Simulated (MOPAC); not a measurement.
# PM6-DH+ (photon energies (0, 0.65) eV) run of C5H8AgNSi (Ag(py)(SiH3)), part 2 of 2

MOPAC 23.2.5. The steps go on from the part before.

## Step 3: The distorted shape

File mol.xyz:

```xyz
16

Ag    -0.016738     0.185650    -2.137700
N     -0.024080    -0.087912     0.231969
C     -1.000401     0.308565     1.076154
C     -1.252111     0.411538     2.329754
C     -0.185365    -0.158901     3.353081
C      1.268275    -0.344872     2.568601
C      1.049199    -0.384486     1.037651
H     -1.945540     0.568940     0.511633
H     -2.091456     0.611770     2.854455
H      0.041757     0.000489     4.364526
H      2.013829    -0.501492     2.966977
H      1.927709    -0.689743     0.552935
Si     0.088952     0.059232    -4.383321
H      1.339365     0.190117    -5.278402
H     -0.964525     0.923467    -5.162447
H     -0.293850    -1.257802    -5.046563
```

File input.mop:

```
1SCF POLAR(E=(0.0,0.65)) PM6-DH+ AUX(PRECISION=6) T=10M THREADS=1
mol.xyz

Ag   0.000000  1    0.000000  1    0.000000  1     0   0   0
N    2.385418  1    0.000000  1    0.000000  1     1   0   0
C    1.350202  1  126.132253  1    0.000000  1     2   1   0
C    1.282760  1  140.939114  1  187.692120  1     3   2   1
C    1.584470  1  118.044495  1  354.727757  1     4   3   2
C    1.662246  1  108.919385  1   17.956499  1     5   4   3
C    1.374412  1  127.205363  1  196.095235  1     2   1   3
H    1.131268  1  111.082234  1   13.862727  1     3   2   1
H    1.009903  1  133.373122  1  190.214477  1     4   3   2
H    1.048814  1  135.554547  1  158.880852  1     5   4   3
H    0.859700  1  124.061474  1  168.202934  1     6   5   4
H    1.048767  1  116.487771  1  348.283103  1     7   2   1
Si   2.251658  1  169.879307  1  228.789143  1     1   2   3
H    1.543319  1  127.711452  1  275.699408  1    13   1   2
H    1.569635  1  115.634381  1  144.067244  1    13   1   2
H    1.523485  1  118.094033  1   32.297071  1    13   1   2
```

Command:

```bash
obabel mol.xyz -omopin -xk "1SCF POLAR(E=(0.0,0.65)) PM6-DH+ AUX(PRECISION=6) T=10M THREADS=1" -O input.mop
mopac input.mop
```

input.out:

```text
MOPAC v23.2.5
PM6-DH+ CALCULATION RESULTS

 *  POLAR      - CALCULATE FIRST, SECOND AND THIRD-ORDER POLARIZABILITIES
 *  1SCF       - DO 1 SCF AND THEN STOP
 *  THREADS=1  - MULTI-THREADING NOT USED
1SCF POLAR(E=(0.0,0.65)) PM6-DH+ AUX(PRECISION=6) T=10M THREADS=1
 mol.xyz

  ATOM    CHEMICAL      BOND LENGTH      BOND ANGLE     TWIST ANGLE
 NUMBER    SYMBOL       (ANGSTROMS)      (DEGREES)       (DEGREES)
   (I)                     NA:I           NB:NA:I       NC:NB:NA:I       NA    NB    NC
     1      Ag          0.00000000  *    0.0000000  *    0.0000000  *     0     0     0
     2       N          2.38541800  *    0.0000000  *    0.0000000  *     1     0     0
     3       C          1.35020200  *  126.1322530  *    0.0000000  *     2     1     0
     4       C          1.28276000  *  140.9391140  * -172.3078800  *     3     2     1
     5       C          1.58447000  *  118.0444950  *   -5.2722430  *     4     3     2
     6       C          1.66224600  *  108.9193850  *   17.9564990  *     5     4     3
     7       C          1.37441200  *  127.2053630  * -163.9047650  *     2     1     3
     8       H          1.13126800  *  111.0822340  *   13.8627270  *     3     2     1
     9       H          1.00990300  *  133.3731220  * -169.7855230  *     4     3     2
    10       H          1.04881400  *  135.5545470  *  158.8808520  *     5     4     3
    11       H          0.85970000  *  124.0614740  *  168.2029340  *     6     5     4
    12       H          1.04876700  *  116.4877710  *  -11.7168970  *     7     2     1
    13      Si          2.25165800  *  169.8793070  * -131.2108570  *     1     2     3
    14       H          1.54331900  *  127.7114520  *  -84.3005920  *    13     1     2
    15       H          1.56963500  *  115.6343810  *  144.0672440  *    13     1     2
    16       H          1.52348500  *  118.0940330  *   32.2970710  *    13     1     2

          CARTESIAN COORDINATES

    NO.       ATOM           X           Y           Z

     1        Ag          0.0000      0.0000      0.0000
     2         N          2.3854      0.0000      0.0000
     3         C          3.1816      1.0905      0.0000
     4         C          4.4159      1.4226     -0.1082
     5         C          5.4946      0.2648     -0.1884
     6         C          4.7321     -1.1549     -0.5961
     7         C          3.2165     -1.0518     -0.3035
     8         H          2.5938      2.0234      0.2529
     9         H          4.9167      2.2874      0.0374
    10         H          6.4803      0.1827     -0.5370
    11         H          5.1435     -1.8713     -0.8340
    12         H          2.7673     -1.9966     -0.3777
    13        Si         -2.2166     -0.2607      0.2977
    14         H         -3.1247     -1.3626     -0.2882
    15         H         -3.0865      1.0286      0.0860
    16         H         -2.7233     -0.5403      1.7069

 "Third-Generation Hydrogen-Bonding Corrections for Semiempirical QM Methods and Force Fields"

           Empirical Formula: C5 H8 N Ag Si  =    16 atoms

      MOLECULAR POINT GROUP   :   C1

      RHF CALCULATION, NO. OF DOUBLY OCCUPIED LEVELS = 24

          *********************************************
          *                                           *
          *                 WARNING                   *
          *                                           *
          *********************************************

          Dispersion parameters missing for Silver
          Dispersion parameters missing for Silicon

          *********************************************
          *                                           *
          *              END OF WARNING               *
          *                                           *
          *********************************************

 -------------------------------------------------------------------------------
 1SCF POLAR(E=(0.0,0.65)) PM6-DH+ AUX(PRECISION=6) T=10M THREADS=1
 mol.xyz

     1SCF WAS SPECIFIED, SO BFGS WAS NOT USED
     SCF FIELD WAS ACHIEVED

                              PM6-DH+ CALCULATION

          FINAL HEAT OF FORMATION =        412.77010 KCAL/MOL =    1727.03010 KJ/MOL

          COSMO AREA              =        196.34 SQUARE ANGSTROMS
          COSMO VOLUME            =        191.04 CUBIC ANGSTROMS

          IONIZATION POTENTIAL    =          8.702514 EV
          HOMO LUMO ENERGIES (EV) =         -8.703 -2.167
          NO. OF FILLED LEVELS    =         24
          MOLECULAR WEIGHT        =        218.0784         POINT GROUP:  C1

          MOLECULAR DIMENSIONS (Angstroms)

            Atom       Atom       Distance
            H    14    H    10     9.73169
            H    11    H     8     4.37518
            H    15    H    16     1.95810

          SCF CALCULATIONS        =          1

          WALL-CLOCK TIME         =      0.023 SECONDS
          COMPUTATION TIME        =      0.025 SECONDS

  ATOM    CHEMICAL      BOND LENGTH      BOND ANGLE     TWIST ANGLE
 NUMBER    SYMBOL       (ANGSTROMS)      (DEGREES)       (DEGREES)
   (I)                     NA:I           NB:NA:I       NC:NB:NA:I       NA    NB    NC
     1      Ag          0.00000000  *    0.0000000  *    0.0000000  *     0     0     0
     2       N          2.38541800  *    0.0000000  *    0.0000000  *     1     0     0
     3       C          1.35020200  *  126.1322530  *    0.0000000  *     2     1     0
     4       C          1.28276000  *  140.9391140  * -172.3078800  *     3     2     1
     5       C          1.58447000  *  118.0444950  *   -5.2722430  *     4     3     2
     6       C          1.66224600  *  108.9193850  *   17.9564990  *     5     4     3
     7       C          1.37441200  *  127.2053630  * -163.9047650  *     2     1     3
     8       H          1.13126800  *  111.0822340  *   13.8627270  *     3     2     1
     9       H          1.00990300  *  133.3731220  * -169.7855230  *     4     3     2
    10       H          1.04881400  *  135.5545470  *  158.8808520  *     5     4     3
    11       H          0.85970000  *  124.0614740  *  168.2029340  *     6     5     4
    12       H          1.04876700  *  116.4877710  *  -11.7168970  *     7     2     1
    13      Si          2.25165800  *  169.8793070  * -131.2108570  *     1     2     3
    14       H          1.54331900  *  127.7114520  *  -84.3005920  *    13     1     2
    15       H          1.56963500  *  115.6343810  *  144.0672440  *    13     1     2
    16       H          1.52348500  *  118.0940330  *   32.2970710  *    13     1     2

                             CARTESIAN COORDINATES

   1   Ag        0.000000000     0.000000000     0.000000000
   2    N        2.385418000     0.000000000     0.000000000
   3    C        3.181566092     1.090501562     0.000000000
   4    C        4.415854613     1.422614572    -0.108194338
   5    C        5.494560245     0.264812862    -0.188409927
   6    C        4.732113137    -1.154880245    -0.596095658
   7    C        3.216488747    -1.051773362    -0.303484026
   8    H        2.593821136     2.023433532     0.252905302
   9    H        4.916711949     2.287396294     0.037402952
  10    H        6.480349356     0.182706818    -0.536962983
  11    H        5.143525534    -1.871283132    -0.833983935
  12    H        2.767276063    -1.996555193    -0.377696409
  13   Si       -2.216621706    -0.260677744     0.297655964
  14    H       -3.124651651    -1.362555516    -0.288160160
  15    H       -3.086472567     1.028623315     0.085957375
  16    H       -2.723267903    -0.540337861     1.706948835

           Empirical Formula: C5 H8 N Ag Si  =    16 atoms

      MOLECULAR POINT GROUP   :   C1

                  EIGENVALUES
 -33.82152 -28.73833 -27.47954 -23.65262 -23.30048 -19.37017 -19.11616 -18.59194
 -17.58182 -15.65332 -15.52281 -14.98397 -13.05492 -12.88428 -11.75217 -11.62061
 -11.38449 -10.86866 -10.10894  -8.90976  -8.90373  -8.87935  -8.87842  -8.70251
  -2.16699  -1.78484  -1.43574  -0.34772  -0.22780   0.62264   0.84227   0.88872
   0.97321   1.63662   1.75850   2.04917   2.29779   2.42859   3.10244   3.33770
   3.60520   3.64518   3.95037   3.99751   4.12243   4.13680   4.44119   4.70140
   5.11556   6.20939

              NET ATOMIC CHARGES AND DIPOLE CONTRIBUTIONS

  ATOM NO.   TYPE          CHARGE      No. of ELECS.   s-Pop       p-Pop       d-Pop
    1         Ag           0.100976       10.8990     0.83267     0.11245     9.95390
    2          N          -0.341489        5.3415     1.73028     3.61120
    3          C          -0.032959        4.0330     1.06703     2.96592
    4          C          -0.179630        4.1796     1.10599     3.07364
    5          C           0.009836        3.9902     1.22194     2.76822
    6          C          -0.187608        4.1876     1.15314     3.03447
    7          C           0.039639        3.9604     1.13516     2.82520
    8          H           0.162091        0.8379     0.83791
    9          H           0.169926        0.8301     0.83007
   10          H           0.154479        0.8455     0.84552
   11          H           0.129570        0.8704     0.87043
   12          H           0.142454        0.8575     0.85755
   13         Si          -0.008799        4.0088     1.37320     2.19162     0.44398
   14          H          -0.045411        1.0454     1.04541
   15          H          -0.053677        1.0537     1.05368
   16          H          -0.059398        1.0594     1.05940
 DIPOLE           X         Y         Z       TOTAL
 POINT-CHG.     6.665     0.697    -0.844     6.754
 HYBRID         0.141    -0.358    -0.275     0.472
 SUM            6.805     0.340    -1.118     6.905

          ATOMIC ORBITAL ELECTRON POPULATIONS

     Atom    s        px        py        pz      x^2-y^2     xz        z^2       yz        xy
    1 Ag   0.83267   0.09867   0.00873   0.00506   1.98211   1.98867   1.99394   1.99962   1.98956
    2  N   1.73028   1.29354   1.06801   1.24965
    3  C   1.06703   1.00681   1.00561   0.95350
    4  C   1.10599   0.97101   1.04692   1.05571
    5  C   1.22194   1.01714   0.93161   0.81947
    6  C   1.15314   0.96011   1.05320   1.02116
    7  C   1.13516   0.96286   0.99738   0.86496
    8  H   0.83791
    9  H   0.83007
   10  H   0.84552
   11  H   0.87043
   12  H   0.85755
   13 Si   1.37320   0.81637   0.69483   0.68042   0.06836   0.05266   0.14185   0.05766   0.12346
   14  H   1.04541
   15  H   1.05368
   16  H   1.05940

          MOLECULAR WEIGHT =  218.08

          ROTATIONAL CONSTANTS IN CM(-1)

          A =    0.17795556   B =    0.01382689   C =    0.01290683

           PRINCIPAL MOMENTS OF INERTIA IN UNITS OF 10**(-40)*GRAM-CM**2

          A =      157.3019   B =     2024.5155   C =     2168.8319

 ROTATION MATRIX FOR ORIENTATION OF MOLECULE:

         0.996396   -0.032005    0.078548
         0.044073    0.986604   -0.157069
        -0.072468    0.159965    0.984459

          CARTESIAN COORDINATES

    NO.       ATOM         X         Y         Z

     1        Ag       -1.0844    0.0424   -0.0589
     2         N        1.2924   -0.0340    0.1284
     3         C        2.1337    1.0164    0.0197
     4         C        3.3860    1.2873   -0.0421
     5         C        4.4156    0.0976    0.1456
     6         C        3.6229   -1.3439   -0.0927
     7         C        2.0961   -1.1468    0.0601
     8         H        1.5709    1.9961    0.0759
     9         H        3.9127    2.1477    0.0048
    10         H        5.4195   -0.0707   -0.1072
    11         H        4.0185   -2.1019   -0.1820
    12         H        1.6122   -2.0764    0.1002
    13        Si       -3.3261   -0.0963    0.1009
    14         H       -4.2370   -1.2480   -0.3740
    15         H       -4.1207    1.1697   -0.3783
    16         H       -3.9454   -0.1305    1.4924

 ENERGY OF "REORIENTED" SYSTEM WITHOUT FIELD:      412.7701003651

  NFREQ=  2  IWFLB=  0  IBET=  1  IGAM=  1
  ATOL= 0.10000D-02  BTOL= 0.10000D-02    MAXITU=  500    MAXITA=  150

 CALCULATION OF STATIC FIELD QUANTITIES

 +++++ ALPHA AT       0.00000 EV.

                           COMPONENTS OF ALPHA

                     *X           *Y           *Z
           *=X:     260.6368      37.1773       2.3882
           *=Y:       6.5955     112.1332      15.3124
           *=Z:      -4.6115       2.7161      61.2412

  ISOTROPIC AVERAGE ALPHA =     144.67043 A.U. =     21.43795 ANG.**3

 +++++ BETA (SECOND HARMONIC GENERATION) AT       0.00000 EV.

                              COMPONENTS OF BETA
            *XX         *XY         *YY         *XZ         *YZ         *ZZ
   *=X -5101.32601  -386.39582   -84.93973   115.85159    15.31826    19.59031
   *=Y   -32.48028   -59.52498   -34.07120    -4.31010    -0.75743    12.22233
   *=Z   170.01953     8.70012    -7.05666    12.42163     5.72298   -18.47879

 AVERAGE BETAX(SHG) VALUE AT   0.00000 EV =      -3092.7068 a.u. = -0.267192E-28 ESU
 AVERAGE BETAY(SHG) VALUE AT   0.00000 EV =       -176.7634 a.u. = -0.152713E-29 ESU
 AVERAGE BETAZ(SHG) VALUE AT   0.00000 EV =         67.5430 a.u. =  0.583532E-30 ESU

 AVERAGE BETA (SHG) VALUE AT   0.00000 EV =       3098.4904 a.u. =  0.267692E-28 ESU
   (1 a.u. = 8.639418X10-33 esu)

 +++++ ALPHA AT       0.00000 EV.

                           COMPONENTS OF ALPHA

                     *X           *Y           *Z
           *=X:     259.8869      37.0378       2.3793
           *=Y:       7.1812     112.2925      15.4017
           *=Z:      -4.8123       2.6978      61.2422

  ISOTROPIC AVERAGE ALPHA =     144.47387 A.U. =     21.40882 ANG.**3

 GAMMA (THIRD HARMONIC GENERATION) AT    0.00000 EV.

 GAMMA(X,X,X,X) =        362708.52231
 GAMMA(Y,Y,Y,Y) =          8722.32769
 GAMMA(Z,Z,Z,Z) =            23.44617
 GAMMA(X,X,Y,Y) =          3568.83598
 GAMMA(X,X,Z,Z) =          1908.59061
 GAMMA(Y,Y,X,X) =          6157.88724
 GAMMA(Y,Y,Z,Z) =          -222.45995
 GAMMA(Z,Z,X,X) =          3480.38708
 GAMMA(Z,Z,Y,Y) =           329.86349

 AVERAGE GAMMA VALUE AT    0.00000 =         77335.48013 a.u. =        38951.58123 ESU (X10-39)

 CALCULATION FOR A FREQUENCY OF    0.65000 EV  =       0.02389 A.U.
                  WAVELENGTH OF    1907.45 NM  =    5242.60165 CM(-1)

 +++++ ALPHA AT       0.65000 EV.

                           COMPONENTS OF ALPHA

                     *X           *Y           *Z
           *=X:     260.2675      38.3290       3.1531
           *=Y:       5.5402     112.4179      15.5823
           *=Z:      -4.5267       2.7155      61.4257

  ISOTROPIC AVERAGE ALPHA =     144.70369 A.U. =     21.44288 ANG.**3

 +++++ BETA (SECOND HARMONIC GENERATION) AT       0.65000 EV.

                              COMPONENTS OF BETA
            *XX         *XY         *YY         *XZ         *YZ         *ZZ
   *=X -5224.30591  -434.45791   -87.99621   101.14227    22.12760    19.97545
   *=Y   -53.15087   -76.01713   -40.29510   -16.44275    -5.71511    14.01321
   *=Z   149.10014     4.95596    -7.04794    14.09473     5.59196   -19.17401

 AVERAGE BETAX(SHG) VALUE AT   0.65000 EV =      -3172.9567 a.u. = -0.274125E-28 ESU
 AVERAGE BETAY(SHG) VALUE AT   0.65000 EV =       -203.5510 a.u. = -0.175856E-29 ESU
 AVERAGE BETAZ(SHG) VALUE AT   0.65000 EV =         55.0769 a.u. =  0.475832E-30 ESU

 AVERAGE BETA (SHG) VALUE AT   0.65000 EV =       3179.9560 a.u. =  0.274730E-28 ESU
   (1 a.u. = 8.639418X10-33 esu)

 +++++ ALPHA AT       1.95000 EV.

                           COMPONENTS OF ALPHA

                     *X           *Y           *Z
           *=X:     267.9593      45.6520       6.8982
           *=Y:       7.7491     115.6093      18.2083
           *=Z:      -5.0483       2.7284      62.0539

  ISOTROPIC AVERAGE ALPHA =     148.54083 A.U. =     22.01148 ANG.**3

 GAMMA (THIRD HARMONIC GENERATION) AT    0.65000 EV.

 GAMMA(X,X,X,X) =        373406.64127
 GAMMA(Y,Y,Y,Y) =          9118.97469
 GAMMA(Z,Z,Z,Z) =            53.81240
 GAMMA(X,X,Y,Y) =          3933.16471
 GAMMA(X,X,Z,Z) =          2217.25671
 GAMMA(Y,Y,X,X) =          7517.08052
 GAMMA(Y,Y,Z,Z) =          -233.17085
 GAMMA(Z,Z,X,X) =          3800.76760
 GAMMA(Z,Z,Y,Y) =           310.89276

 AVERAGE GAMMA VALUE AT    0.65000 =         80025.08396 a.u. =        40306.25469 ESU (X10-39)

 *                    *
 * JOB ENDED NORMALLY *
 *                    *

 TOTAL JOB TIME:             0.22 SECONDS

 == MOPAC DONE ==
```

Wall time 0.24 s (1 thread of Arm Neoverse N1, shared host).

## Step 4: What came out

What follows sums up all 2 parts.

At PM6-DH+ (photon energies (0, 0.65) eV):

```
                                   quantity           value
                 first shape: dipole moment          5.87 D
                   first shape: HOMO energy        -8.76 eV
                   first shape: LUMO energy        -2.03 eV
                 first shape: HOMO–LUMO gap         6.73 eV
             first shape: heat of formation  213.6 kcal/mol
    first shape: mean static polarisability     141.0 bohr³
             distorted shape: dipole moment          6.91 D
               distorted shape: HOMO energy        -8.70 eV
               distorted shape: LUMO energy        -2.17 eV
             distorted shape: HOMO–LUMO gap         6.54 eV
         distorted shape: heat of formation  412.8 kcal/mol
distorted shape: mean static polarisability     144.7 bohr³
     energy change with the atoms displaced        8.639 eV
```

**Reading.** With the atoms displaced the energy rises by 8.64 eV (199 kcal/mol). The first shape isn't relaxed at this level, so the change isn't measured from a minimum.
